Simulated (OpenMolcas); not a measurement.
# Rh⁴⁺ among point charges: CASSCF and CASPT2 levels and susceptibility, part 2 of 2

Aim: the splitting of the states of Rh⁴⁺ in the field of 6 point charges, its lowest levels with spin-orbit coupling and its magnetic susceptibility.

OpenMolcas 26.06; ANO-RCC-VDZP, DKH2, active space 5 electrons in 5 orbitals (4d), orbitals: per spin and parity. Surroundings: 6 point charges of -1.7 e arranged as a trigonal prism (D3h), 1.88 Å from the ion, with a polar angle of 53.5° against the regular 49.1°.

## Step 7: CASPT2: IPEA 0.25, imaginary shift 0.1 (closed shells correlated: 4s 4p)

The input, a.inp:

```
>>> COPY JOB001 $Project.JobIph
&CASPT2
Multistate=1 1
Frozen=14
IPEA=0.25
Imaginary=0.1
MaxIter=60
WThr=0.0 0.3 0.05
PrWF=0.5
NoMix
>>> COPY JOB002 $Project.JobIph
&CASPT2
Multistate=24 1 2 3 4 5 6 7 8 9 10 11 12 13 14 15 16 17 18 19 20 21 22
23 24
NoMult
Frozen=14
IPEA=0.25
Imaginary=0.1
MaxIter=60
WThr=0.0 0.3 0.05
PrWF=0.5
NoMix
>>> COPY JOB003 $Project.JobIph
&CASPT2
Multistate=75 1 2 3 4 5 6 7 8 9 10 11 12 13 14 15 16 17 18 19 20 21 22
23 24 25 26 27 28 29 30 31 32 33 34 35 36 37 38 39 40 41 42 43 44 45 46
47 48 49 50 51 52 53 54 55 56 57 58 59 60 61 62 63 64 65 66 67 68 69 70
71 72 73 74 75
NoMult
Frozen=14
IPEA=0.25
Imaginary=0.1
MaxIter=60
WThr=0.0 0.3 0.05
PrWF=0.5
NoMix
```

The program printed:

```text
Orbital specifications:
      -----------------------

      Symmetry species                           1
                                                 a
      Frozen orbitals                           14
      Inactive orbitals                          4
      Active orbitals                            5
      Secondary orbitals                        20
      Deleted orbitals                           0
      Number of basis functions                 43
Type of calculation                        SS-CASPT2
      Fock operator                              state-specific
      IPEA shift                                 0.25
      Real shift                                 0.00
      Imaginary shift                            0.10
      The input orbitals will be transformed to quasi-canonical
Reference energy:       -4788.4576100064
      E2 (Non-variational):      -0.2362522444
      Shift correction:          -0.0000995903
      E2 (Variational):          -0.2363518346
      Total energy:           -4788.6939618410
      Residual norm:              0.0000003990
      Reference weight:           0.95514
      Contributions to the CASPT2 correlation energy
      Active & Virtual Only:         -0.0513475619
      One Inactive Excited:          -0.1202738457
      Two Inactive Excited:          -0.0646308368
::    CASPT2 Root  1     Total energy:  -4788.69396184
Orbital specifications:
      -----------------------

      Symmetry species                           1
                                                 a
      Frozen orbitals                           14
      Inactive orbitals                          4
      Active orbitals                            5
      Secondary orbitals                        20
      Deleted orbitals                           0
      Number of basis functions                 43
Type of calculation                        SS-CASPT2
      Fock operator                              state-specific
      IPEA shift                                 0.25
      Real shift                                 0.00
      Imaginary shift                            0.10
      The input orbitals will be transformed to quasi-canonical
Reference energy:       -4788.3338469444
      E2 (Non-variational):      -0.2449727605
      Shift correction:          -0.0001111756
      E2 (Variational):          -0.2450839361
      Total energy:           -4788.5789308805
      Residual norm:              0.0000002877
      Reference weight:           0.95335
      Contributions to the CASPT2 correlation energy
      Active & Virtual Only:         -0.0547751155
      One Inactive Excited:          -0.1226744249
      Two Inactive Excited:          -0.0675232202
Reference energy:       -4788.3338469438
      E2 (Non-variational):      -0.2449731397
      Shift correction:          -0.0001111768
      E2 (Variational):          -0.2450843164
      Total energy:           -4788.5789312602
      Residual norm:              0.0000002868
      Reference weight:           0.95335
      Contributions to the CASPT2 correlation energy
      Active & Virtual Only:         -0.0547754210
      One Inactive Excited:          -0.1226744753
      Two Inactive Excited:          -0.0675232434
::    CASPT2 Root  1     Total energy:  -4788.57893088
::    CASPT2 Root  2     Total energy:  -4788.57893126
::    CASPT2 Root  3     Total energy:  -4788.57091332
::    CASPT2 Root  4     Total energy:  -4788.57074607
::    CASPT2 Root  5     Total energy:  -4788.56782397
::    CASPT2 Root  6     Total energy:  -4788.56752057
::    CASPT2 Root  7     Total energy:  -4788.56624191
::    CASPT2 Root  8     Total energy:  -4788.56635749
::    CASPT2 Root  9     Total energy:  -4788.56628397
::    CASPT2 Root 10     Total energy:  -4788.55160824
::    CASPT2 Root 11     Total energy:  -4788.54962227
::    CASPT2 Root 12     Total energy:  -4788.54962050
::    CASPT2 Root 13     Total energy:  -4788.54225341
::    CASPT2 Root 14     Total energy:  -4788.54272054
::    CASPT2 Root 15     Total energy:  -4788.54269207
::    CASPT2 Root 16     Total energy:  -4788.52978126
::    CASPT2 Root 17     Total energy:  -4788.52979124
::    CASPT2 Root 18     Total energy:  -4788.48952476
::    CASPT2 Root 19     Total energy:  -4788.48953088
::    CASPT2 Root 20     Total energy:  -4788.48467070
::    CASPT2 Root 21     Total energy:  -4788.48017034
::    CASPT2 Root 22     Total energy:  -4788.48013608
::    CASPT2 Root 23     Total energy:  -4788.47672679
::    CASPT2 Root 24     Total energy:  -4788.47672630
Orbital specifications:
      -----------------------

      Symmetry species                           1
                                                 a
      Frozen orbitals                           14
      Inactive orbitals                          4
      Active orbitals                            5
      Secondary orbitals                        20
      Deleted orbitals                           0
      Number of basis functions                 43
Type of calculation                        SS-CASPT2
      Fock operator                              state-specific
      IPEA shift                                 0.25
      Real shift                                 0.00
      Imaginary shift                            0.10
      The input orbitals will be transformed to quasi-canonical
Reference energy:       -4788.2777273361
      E2 (Non-variational):      -0.2458917044
      Shift correction:          -0.0001080988
      E2 (Variational):          -0.2459998032
      Total energy:           -4788.5237271394
      Residual norm:              0.0000000588
      Reference weight:           0.95342
      Contributions to the CASPT2 correlation energy
      Active & Virtual Only:         -0.0523335360
      One Inactive Excited:          -0.1289913176
      Two Inactive Excited:          -0.0645668508
Reference energy:       -4788.2777273356
      E2 (Non-variational):      -0.2458687421
      Shift correction:          -0.0001079991
      E2 (Variational):          -0.2459767412
      Total energy:           -4788.5237040768
      Residual norm:              0.0000000583
      Reference weight:           0.95343
      Contributions to the CASPT2 correlation energy
      Active & Virtual Only:         -0.0523238434
      One Inactive Excited:          -0.1289778983
      Two Inactive Excited:          -0.0645670004
::    CASPT2 Root  1     Total energy:  -4788.52372714
::    CASPT2 Root  2     Total energy:  -4788.52370408
::    CASPT2 Root  3     Total energy:  -4788.51790362
::    CASPT2 Root  4     Total energy:  -4788.51775214
::    CASPT2 Root  5     Total energy:  -4788.51750123
::    CASPT2 Root  6     Total energy:  -4788.51750120
::    CASPT2 Root  7     Total energy:  -4788.51444096
::    CASPT2 Root  8     Total energy:  -4788.51442289
::    CASPT2 Root  9     Total energy:  -4788.50794934
::    CASPT2 Root 10     Total energy:  -4788.50726167
::    CASPT2 Root 11     Total energy:  -4788.50737728
::    CASPT2 Root 12     Total energy:  -4788.50807235
::    CASPT2 Root 13     Total energy:  -4788.50805640
::    CASPT2 Root 14     Total energy:  -4788.50738519
::    CASPT2 Root 15     Total energy:  -4788.50738665
::    CASPT2 Root 16     Total energy:  -4788.49855469
::    CASPT2 Root 17     Total energy:  -4788.49870288
::    CASPT2 Root 18     Total energy:  -4788.49183066
::    CASPT2 Root 19     Total energy:  -4788.49173403
::    CASPT2 Root 20     Total energy:  -4788.49237968
::    CASPT2 Root 21     Total energy:  -4788.48649343
::    CASPT2 Root 22     Total energy:  -4788.48334712
::    CASPT2 Root 23     Total energy:  -4788.48334647
::    CASPT2 Root 24     Total energy:  -4788.48142458
::    CASPT2 Root 25     Total energy:  -4788.48117463
::    CASPT2 Root 26     Total energy:  -4788.47319909
::    CASPT2 Root 27     Total energy:  -4788.46945862
::    CASPT2 Root 28     Total energy:  -4788.47044422
::    CASPT2 Root 29     Total energy:  -4788.47049410
::    CASPT2 Root 30     Total energy:  -4788.46852439
```

Time for this run: 9.8 s (1 thread, shared host).

SS-CASPT2: lowest energy less the reference's lowest, -0.2364 hartree; reference weights 0.944 to 0.955.

Spin-free states, with their symmetry labels:

```csv
state,degeneracy,E (cm-1),free-ion L (%)
6A1,1,0,S (100)
4E,2,25246,G (73)
4A2,1,27006,G (96)
4A1,1,27043,G (96)
4E,2,27717,G (100)
4E,2,28014,G (100)
4A1,1,28031,G (100)
4A2,1,31243,P (100)
4E,2,31679,D (77)
4E,2,33197,D (100)
4A1,1,33296,D (100)
4E,2,36032,P (63)
2E,2,37365,I (64)
2A1,1,38640,I (82)
2A2,1,38674,I (82)
2E,2,38729,I (85)
2E,2,39402,I (85)
doublet,2,40800,I (100)
2A1,1,40825,I (98)
2E,2,40949,D (57)
2E,2,40963,I (100)
2E,2,42871,D (60)
2A1,1,44242,D (100)
2A1,1,44363,F (56)
```

With spin-orbit coupling:

| E (cm-1) | Degeneracy | Label | 2S+1 | g |
| --- | --- | --- | --- | --- |
| 0 | 2 | E1/2 | 6 | 0.00 0.00 9.98 |
| 3 | 2 | E3/2 | 6 | 0.00 0.00 5.99 |
| 4 | 2 | E1/2 | 6 | 2.00 5.99 5.99 |
| 24830 | 2 | E1/2 | 4 | 0.56 1.51 1.51 |
| 24900 | 2 | E1/2 | 4 | 0.00 0.00 7.73 |
| 25110 | 2 | E3/2 | 4 | 0.00 0.00 3.94 |
| 25160 | 2 | E1/2 | 4 | 2.11 2.11 3.40 |
| 26720 | 2 | E1/2 | 4 | 1.34 1.34 2.83 |
| 26780 | 2 | E1/2 | 4 | 1.37 1.37 6.95 |
| 26790 | 2 | E3/2 | 4 | 0.00 0.00 11.85 |
| 27110 | 2 | E3/2 | 4 | 0.00 0.00 0.12 |
| 27740 | 2 | E1/2 | 4 | 0.79 0.79 6.92 |
| 27750 | 2 | E1/2 | 4 | 1.73 1.73 2.41 |
| 27790 | 2 | E1/2 | 4 | 1.01 1.01 7.61 |
| 27830 | 2 | E3/2 | 4 | 0.00 0.00 0.53 |
| 27850 | 2 | E1/2 | 4 | 1.11 1.11 6.01 |
| 27900 | 2 | E3/2 | 4 | 0.00 0.00 6.29 |
| 27980 | 2 | E1/2 | 4 | 1.19 1.19 5.33 |
| 28020 | 2 | E1/2 | 4 | 0.64 2.58 2.58 |
| 28090 | 2 | E3/2 | 4 | 0.00 0.00 4.72 |
| 28170 | 2 | E1/2 | 4 | 0.61 0.61 9.27 |
| 29520 | 2 | E3/2 | 4 | 0.00 0.00 5.33 |
| 29750 | 2 | E1/2 | 4 | 1.69 3.53 3.53 |
| 30330 | 2 | E1/2 | 4 | 0.00 0.00 7.82 |

Powder χT (cm³ K/mol): 4.04 at 2 K, 4.30 at 5 K, 4.35 at 10 K, 4.36 at 20 K, 4.36 at 50 K, 4.36 at 100 K, 4.36 at 150 K, 4.36 at 200 K, 4.36 at 250 K, 4.36 at 300 K.

## Step 8: The methods side by side

A. CASSCF
B. SS-CASPT2, IPEA 0.25, imaginary shift 0.1 (closed shells correlated: 4s 4p)

```
method  ground state  first gap with spin-orbit (cm-1)  χT at 300 K
     A           6A1                               8.5         4.37
     B           6A1                               3.0         4.36
```

## Step 9: Summary of results

What follows sums up all 2 parts.

```
                 quantity                                                                        value
                   method  SS-CASPT2, IPEA 0.25, imaginary shift 0.1 (closed shells correlated: 4s 4p)
   spin-free ground state                                              6A1, 1-fold in its orbital part
             lowest level                                            2-fold E1/2, g = 0.00, 0.00, 9.98
               next level                                                                     3.0 cm⁻¹
              χT at 300 K                                                               4.36 cm³ K/mol
effective moment at 300 K                                                                      5.91 μB
```

Cost by method:

| method | time of its own steps | time with the reference |
| --- | --- | --- |
| A. CASSCF | 26 s | 26 s |
| B. SS-CASPT2, IPEA 0.25, imaginary shift 0.1, +4s 4p | 9.8 s | 36 s |

Times are of one thread on a shared host.

The spin-free ground state (6A1) comes to 100 % from free-ion S terms and keeps the highest spin of the shell. χT at 300 K is 4.36, against 4.39 cm³ K/mol for the spin alone, as a half-filled shell (L = 0) has no orbital moment. An active space of the d shell alone favours high spin; real ions in strong fields can be low spin. CASPT2 does not keep the components of a term degenerate, and the means are used. The field of point charges can differ much from that of real complexes. With metal d orbitals alone active, the gaps between spin states are rough; where two lie within a few thousand cm-1, their order is open. This is an electrostatic model: the charges have no orbitals.

Cost: of two timed runs behind this, the shorter took 9.8 s of wall time and the longer 26 s, on one thread (processor not recorded). Launch command: `OMP_NUM_THREADS=1 MOLCAS_MEM=1689 MOLCAS_PROJECT=a pymolcas a.inp > a.log`.
